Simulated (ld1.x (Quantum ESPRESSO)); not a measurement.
# A TM potential for Bi, from input to tests

Do these settings give a usable potential? It is generated, then checked for transferability, scattering, ghosts and hardness.

Method: ld1.x (Quantum ESPRESSO) 7.5, BP86, scalar-relativistic.

## (1) Starting point

Typed settings, in words:

```
element                 : bismuth (Bi, Z = 83)
type                    : norm-conserving Troullier–Martins (Kleinman–Bylander form)
frozen core             : [Xe] 4f14 5d10
valence charge          : 5
reference configuration : 6s1.75 6p3.25
partial waves           : 6s (bound): rc 1.70 bohr; 6p (bound): rc 2.70 bohr
local potential         : all-electron potential smoothed inside 2.00 bohr (lloc = -1)
core correction         : not asked for
```

An earlier all-electron run gives the scale for the radii.

All-electron outer shells of the reference configuration (BP86, scalar-relativistic, ld1.x):

```csv
shell,level (eV),outermost node (bohr),outermost maximum (bohr)
5p,-96.41,0.48,0.86
5d,-27.58,0.51,1.03
6s,-14.90,0.98,1.86
6p,-4.89,1.14,2.44
```

## (2) Generation

File Bi.in:

```
 &input
   title='Bi', zed=83., rel=1, dft='BP', iswitch=3,
   config='[Xe] 4f14 5d10 6s1.75 6p3.25',
   nld=2, rlderiv=2.95, eminld=-3.0, emaxld=5.0, deld=0.02
 /
 &inputp
   pseudotype=2, tm=.true., lloc=-1, rcloc=2.00,
   nlcc=.false.,
   file_pseudopw='Bi.UPF', file_wfcaegen='ae.wfc', file_wfcncgen='nc.wfc', file_beta='beta', file_chi='chi'
 /
2
6S  1  0   1.75   0.00  1.70  1.70  0.0
6P  2  1   3.25   0.00  2.70  2.70  0.0
 &test
   configts(1)='6s1.75 6p3.25'
 /
```

Run with:

```console
$ ld1.x < Bi.in > Bi.out
```

The output, Bi.out (without the banner and most projector matrices):

```text
     Program LD1 v.7.5
     --------------------------- All-electron run ----------------------------

     Bi
     scalar relativistic calculation

     atomic number is 83.00
     dft =BP   lsd =0 sic =0 latt =0  beta=0.20 tr2=1.0E-14
     Exchange-correlation= BP
                           (   1   1   1   1   0   0   0)
     mesh =1283 r(mesh) = 100.09897 a.u. xmin = -7.00 dx = 0.01250
     1 Ry =  13.60569312 eV, c = 137.03599908

     n l     nl                  e(Ry)          e(Ha)          e(eV)
     1 0     1S 1( 2.00)     -6666.3060     -3333.1530    -90699.7133
     2 0     2S 1( 2.00)     -1197.7462      -598.8731    -16296.1671
     2 1     2P 1( 6.00)     -1024.3327      -512.1663    -13936.7562
     3 0     3S 1( 2.00)      -289.1601      -144.5800     -3934.2235
     3 1     3P 1( 6.00)      -239.6295      -119.8148     -3260.3260
     4 0     4S 1( 2.00)       -66.4020       -33.2010      -903.4449
     4 1     4P 1( 6.00)       -50.1780       -25.0890      -682.7066
     3 2     3D 1(10.00)      -189.9429       -94.9715     -2584.3053
     5 0     5S 1( 2.00)       -11.6419        -5.8209      -158.3961
     5 1     5P 1( 6.00)        -7.0862        -3.5431       -96.4129
     4 2     4D 1(10.00)       -31.6529       -15.8264      -430.6591
     4 3     4F 1(14.00)       -11.2601        -5.6301      -153.2019
     5 2     5D 1(10.00)        -2.0273        -1.0136       -27.5828
     6 0     6S 1( 1.75)        -1.0950        -0.5475       -14.8982
     6 1     6P 1( 3.25)        -0.3594        -0.1797        -4.8896

     final scf error:  4.4E-15 reached in  27 iterations

     Etot =  -43066.122260 Ry,  -21533.061130 Ha, -585944.443460 eV

     Ekin =   48869.698936 Ry,   24434.849468 Ha,  664906.126738 eV
     Encl = -107665.123987 Ry,  -53832.561994 Ha,-1464858.637018 eV
     Eh   =   16523.098647 Ry,    8261.549323 Ha,  224808.209626 eV
     Exc  =    -793.795855 Ry,    -396.897928 Ha,  -10800.142806 eV

     normalization and overlap integrals

     s(1S/1S) =  1.000000  <r> =   0.0158  <r2> =    0.0003  r(max) =   0.0096
     s(2S/2S) =  1.000000  <r> =   0.0665  <r2> =    0.0052  r(max) =   0.0561
     s(2P/2P) =  1.000000  <r> =   0.0605  <r2> =    0.0045  r(max) =   0.0471
     s(3S/3S) =  1.000000  <r> =   0.1715  <r2> =    0.0337  r(max) =   0.1582
     s(3P/3P) =  1.000000  <r> =   0.1737  <r2> =    0.0350  r(max) =   0.1582
     s(4S/4S) =  1.000000  <r> =   0.3770  <r2> =    0.1603  r(max) =   0.3565
     s(4P/4P) =  1.000000  <r> =   0.4026  <r2> =    0.1841  r(max) =   0.3748
     s(3D/3D) =  1.000000  <r> =   0.1575  <r2> =    0.0290  r(max) =   0.1295
     s(5S/5S) =  1.000000  <r> =   0.8305  <r2> =    0.7725  r(max) =   0.7739
     s(5P/5P) =  1.000000  <r> =   0.9478  <r2> =    1.0123  r(max) =   0.8553
     s(4D/4D) =  1.000000  <r> =   0.4225  <r2> =    0.2059  r(max) =   0.3795
     s(4F/4F) =  1.000000  <r> =   0.4410  <r2> =    0.2321  r(max) =   0.3434
     s(5D/5D) =  1.000000  <r> =   1.2337  <r2> =    1.7630  r(max) =   1.0316
     s(6S/6S) =  1.000000  <r> =   2.1650  <r2> =    5.3083  r(max) =   1.8564
     s(6P/6P) =  1.000000  <r> =   3.0239  <r2> =   10.5776  r(max) =   2.4441

     ------------------------ End of All-electron run ------------------------

     --------------------- Generating NC pseudopotential ---------------------

      Generating local potential from pseudized AE potential:
      Matching radius rcloc =   2.0000

      Local pseudo, rcloc= 1.976 Estimated cut-off energy=     6.43 Ry

      Wfc   6S  rcut= 1.701  Using Troullier-Martins method

      Wfc   6P  rcut= 2.668  Using Troullier-Martins method

     ------------------- End of pseudopotential generation -------------------

     [... the all-electron block is printed once more ...]


     Computing logarithmic derivative in   2.96664
     Message from routine run_pseudo:
     Warning: convergence not achieved
     Computing logarithmic derivative in   2.96664
     Computing the partial wave expansion
     R is outside the sphere for l=    0 j= 0.00
     R is outside the sphere for l=    1 j= 0.00

     ---------------------- Testing the pseudopotential ----------------------

     Bi
     scalar relativistic calculation

     atomic number is 83.00   valence charge is  5.00
     dft =BP   lsd =0 sic =0 latt =0  beta=0.20 tr2=1.0E-14
     mesh =1283 r(mesh) = 100.09897 xmin = -7.00 dx = 0.01250

     n l     nl             e AE (Ry)        e PS (Ry)    De AE-PS (Ry)
     1 0     6S   1( 1.75)       -1.09500       -1.09500        0.00000
     2 1     6P   1( 3.25)       -0.35938       -0.35938        0.00000

     eps = 6.9E-10  iter =201

     Etot =  -43066.122260 Ry,  -21533.061130 Ha, -585944.443460 eV
     Etotps =   -10.688197 Ry,      -5.344099 Ha,    -145.420333 eV

     Ekin =       3.158905 Ry,       1.579452 Ha,      42.979089 eV
     Encl =     -22.554528 Ry,     -11.277264 Ha,    -306.869992 eV
     Ehrt =       8.305158 Ry,       4.152579 Ha,     112.997432 eV
     Ecxc =      -2.471844 Ry,      -1.235922 Ha,     -33.631145 eV
     Epseu=       2.874112 Ry,       1.437056 Ha,      39.104283 eV

     ---------------------- End of pseudopotential test ----------------------
```

It took 6.1 s on 1 thread, shared host. (Generation and the later configuration tests together.)

All-electron and pseudo partial waves u(r) = r·R(r), from the program's wave files:

```
r (bohr)    6p AE   6p PS    6s AE   6s PS
   0.135  -0.1241  0.0029  -0.1818  0.0292
   0.270   0.1583  0.0116   0.2485  0.0597
   0.405   0.0998  0.0262   0.0658  0.0928
   0.540  -0.1307  0.0472  -0.2868  0.1302
   0.675  -0.2715  0.0748  -0.4027  0.1740
   0.810  -0.2801  0.1094  -0.2928  0.2273
   0.945  -0.1958  0.1513  -0.0707  0.2935
   1.080  -0.0660  0.2004   0.1731  0.3759
   1.215   0.0756  0.2562   0.3888  0.4741
   1.350   0.2093  0.3171   0.5569  0.5802
   1.485   0.3258  0.3807   0.6749  0.6777
   1.620   0.4219  0.4436   0.7480  0.7480
   1.755   0.4974  0.5021   0.7842  0.7842
   1.890   0.5542  0.5525   0.7919  0.7919
   2.025   0.5946  0.5920   0.7785  0.7785
   2.160   0.6208  0.6193   0.7501  0.7501
   2.295   0.6354  0.6349   0.7117  0.7117
   2.430   0.6403  0.6402   0.6671  0.6671
   2.565   0.6376  0.6376   0.6192  0.6192
   2.700   0.6287  0.6287   0.5702  0.5702
   2.835   0.6150  0.6150   0.5217  0.5217
   2.970   0.5976  0.5976   0.4747  0.4747
   3.105   0.5776  0.5776   0.4298  0.4298
   3.240   0.5555  0.5555   0.3877  0.3877
   3.375   0.5322  0.5322   0.3485  0.3485
   3.510   0.5081  0.5081   0.3123  0.3123
```

(Continued in part 2 of 2.)
